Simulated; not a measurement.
Task: a comparison of dispersion corrections of CH₄BrOSi, SMILES C[Si](O)Br, with the DFT code, driven from Python. Give the script and its output. Use (for the species named): revPBE, def2-SVP basis, multiplicity 2, D3BJ dispersion.

```xyz
8

C    -0.6181    0.6761   -0.5543
Si   -0.0697   -0.9448   -0.0373
O     0.1169   -1.0584    1.5927
Br    1.9987   -1.2759   -0.9487
H     0.0271    1.5050   -0.2778
H    -0.7775    0.7929   -1.6548
H    -1.6150    0.9477   -0.1190
H     1.0297   -0.6996    1.9434
```

The script, `disp_ch4brosi.py`:
```python
"""Dispersion corrections for CH4BrOSi."""

import dft as az

geometry_ang = [
    ("C", (-0.6181, 0.6761, -0.5543)),
    ("Si", (-0.0697, -0.9448, -0.0373)),
    ("O", (0.1169, -1.0584, 1.5927)),
    ("Br", (1.9987, -1.2759, -0.9487)),
    ("H", (0.0271, 1.505, -0.2778)),
    ("H", (-0.7775, 0.7929, -1.6548)),
    ("H", (-1.615, 0.9477, -0.119)),
    ("H", (1.0297, -0.6996, 1.9434)),
]
mol = az.Crystal.molecule()
for symbol, xyz in geometry_ang:
    mol = mol.atom(symbol, xyz)

calculation = mol.calculation().basis(gaussian="def2-SVP").spin("collinear", total=1)
for name in ["revpbe", "r2scan"]:
    for correction in ("d3bj", "d4"):
        report = calculation.functional(name, dispersion=correction).run().report
        print(f"{name:8s} {correction:5s} total {report['free_energy_ev']:.5f} eV, of which dispersion {1000 * report['dispersion']['energy']['ev']:.2f} meV")
```

```console
$ python disp_ch4brosi.py
revpbe   d3bj  total -81052.74610 eV, of which dispersion -459.33 meV
revpbe   d4    total -81052.81877 eV, of which dispersion -532.01 meV
DeckWarning: the engine holds no damping parameters fitted to this dispersion correction and functional, so the run takes those fitted to r2scan beside the three-body term, which d3bj leaves out (hamiltonian.dispersion, under Limitations)
r2scan   d3bj  total -81058.53095 eV, of which dispersion -51.87 meV
r2scan   d4    total -81058.52220 eV, of which dispersion -43.12 meV
```
(Warnings from the package without file and line.)

Notes:
- Total energies depend on the basis set; only differences at equal settings carry meaning.
- The geometry is a force-field or estimated start, not a minimum of this method, and the basis set is short of its limit. D4 holds the three-body term, and d3bj doesn't.
- The run takes the species as open-shell (spin multiplicity 2), which needn't be its ground state.
- A dispersion term here runs with damping parameters fitted for another variant or functional.
- Wall time of the script: 30 s on 1 thread of Arm Neoverse V1, on a shared host, peak memory 0.26 GiB.
